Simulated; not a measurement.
# GaP: the cost of one run

Program: an electronic-structure code. Level of theory: DFT PBE+D3(BJ), scalar-relativistic, plane waves, PAW. These are calculated values, not measurements.

## (1) The structure to begin with

Symmetry: P3m1, No. 156, trigonal system. The conventional cell has a = 3.886 Å, b = 3.886 Å, c = 17.458 Å, α = 90.00°, β = 90.00°, γ = 120.00°. Around Ga (site symmetry 3m) lie 3 P at 2.29 Å. Around P (site symmetry 3m) lie 3 Ga at 2.29 Å.

Coordinates:

```xyz
2
Lattice="3.8863 0.0000 0.0000 -1.9431 3.3656 0.0000 0.0000 0.0000 17.4580" Properties=species:S:1:pos:R:3 pbc="T T T"
Ga    0.0000    2.2437    8.9580
P     1.9431    1.1219    8.5000
```

Free-standing sheet.

## (2) Relaxing the sheet and its cell in the plane

input.yaml

```yaml
crystal:
  lattice:
    - [3.88625887, 0.0, 0.0]
    - [-1.94312943, 3.36559891, 0.0]
    - [0.0, 0.0, 17.4579998306]
  atoms:
    - { symbol: Ga, position: [0.33333333, 0.66666667, 0.5131171908] }
    - { symbol: P, position: [0.66666667, 0.33333333, 0.4868828092] }
basis:
  ecutwfc: 600.0
  fft_grid_basis: typed
kpoints:
  mp_grid: { grid: [12, 12, 1] }
hamiltonian:
  xc: pbe
  dispersion: d3bj
  pseudopotentials: { kind: paw }
scf:
  occupations: { method: gaussian, width: 0.05 }
output:
  forces: true
  eigenvalues: true
  stress: true
efield:
  axis: 3
  dipole_correction: true
  ramp_width: 0.04
relax:
  adjacent_minimum: "off"
  f_tol: 0.02
  max_steps: 60
  cell: { fix: [c, alpha, beta], stress_tol: 0.05 }
```

Started as:

```bash
$ dft run input.yaml --threads 4 --pin off --max-ram 8847MiB --backend cpu --events-out ev --progress --plain --runs-dir out
```

**Question.** How long does this run take on 4 threads of Arm Neoverse V2, shared host, and how much memory does it need?

About 13 s, with a peak of 0.62 GiB.
